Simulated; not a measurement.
# Na3P: the cost of one run

Computed with an electronic-structure code (DFT PBE, scalar-relativistic, plane waves, PAW, unless a step's input says otherwise).

## 1. The system as given

It takes space group P6/mmm (No. 191, hexagonal). Conventional cell: a = 3.634 Å, b = 3.634 Å, c = 3.865 Å, α = 90.00°, β = 90.00°, γ = 120.00°. Around Li (site symmetry 6/mmm) lie 2 N at 1.93 Å. Around Li (site symmetry -6m2) lie 3 Li at 2.10 Å and 3 N at 2.10 Å. Around N (site symmetry 6/mmm) lie 8 Li at 1.93 to 2.10 Å.

Coordinates:

```cif
data_structure
_symmetry_space_group_name_H-M 'P6/mmm'
_symmetry_Int_Tables_number 191
_cell_length_a 3.6344
_cell_length_b 3.6344
_cell_length_c 3.8648
_cell_angle_alpha 90.000
_cell_angle_beta 90.000
_cell_angle_gamma 120.000
_cell_volume 44.21
loop_
_atom_site_label
_atom_site_type_symbol
_atom_site_symmetry_multiplicity
_atom_site_Wyckoff_symbol
_atom_site_fract_x
_atom_site_fract_y
_atom_site_fract_z
_atom_site_occupancy
Li1 Li 1 b 0.00000 0.00000 0.50000 1
Li2 Li 2 c 0.33333 0.66667 0.00000 1
N1 N 1 a 0.00000 0.00000 0.00000 1
```

This cell was relaxed beforehand with the same method: volume 11.05 Å³/atom, gap on the mesh 1.06 eV.

## 2. The substitution Li → Na, N → P

The start of Na3P: fractional positions of relaxed Li3N, cell scaled by 1.211 to suit the new radii.

## 3. Quick check of gap, pressure and forces (Na3P)

input.yaml reads:

```yaml
crystal:
  lattice:
    - [4.4009502118, 0.0, 0.0]
    - [-2.2004751059, 3.8113346842, 0.0]
    - [0.0, 0.0, 4.6799880164]
  atoms:
    - { symbol: Na, position: [0.0, 0.0, 0.5] }
    - { symbol: Na, position: [0.3333333333, 0.6666666667, 0.0] }
    - { symbol: Na, position: [0.6666666667, 0.3333333333, 0.0] }
    - { symbol: P, position: [0.0, 0.0, 0.0] }
basis:
  ecutwfc: 420
kpoints:
  mp_grid: { grid: [6, 6, 4] }
hamiltonian:
  xc: pbe
scf:
  occupations: { method: gaussian, width: 0.1 }
output:
  forces: true
  stress: true
  eigenvalues: true
```

On the command line:

```bash
dft run input.yaml --threads 1 --pin off --max-ram 2560MiB --backend cpu --events-out ev --progress --plain --runs-dir out
```

What time and memory should one allow on 1 thread of Arm Neoverse V1, shared host?

About 2 s, with a peak of 0.31 GiB.
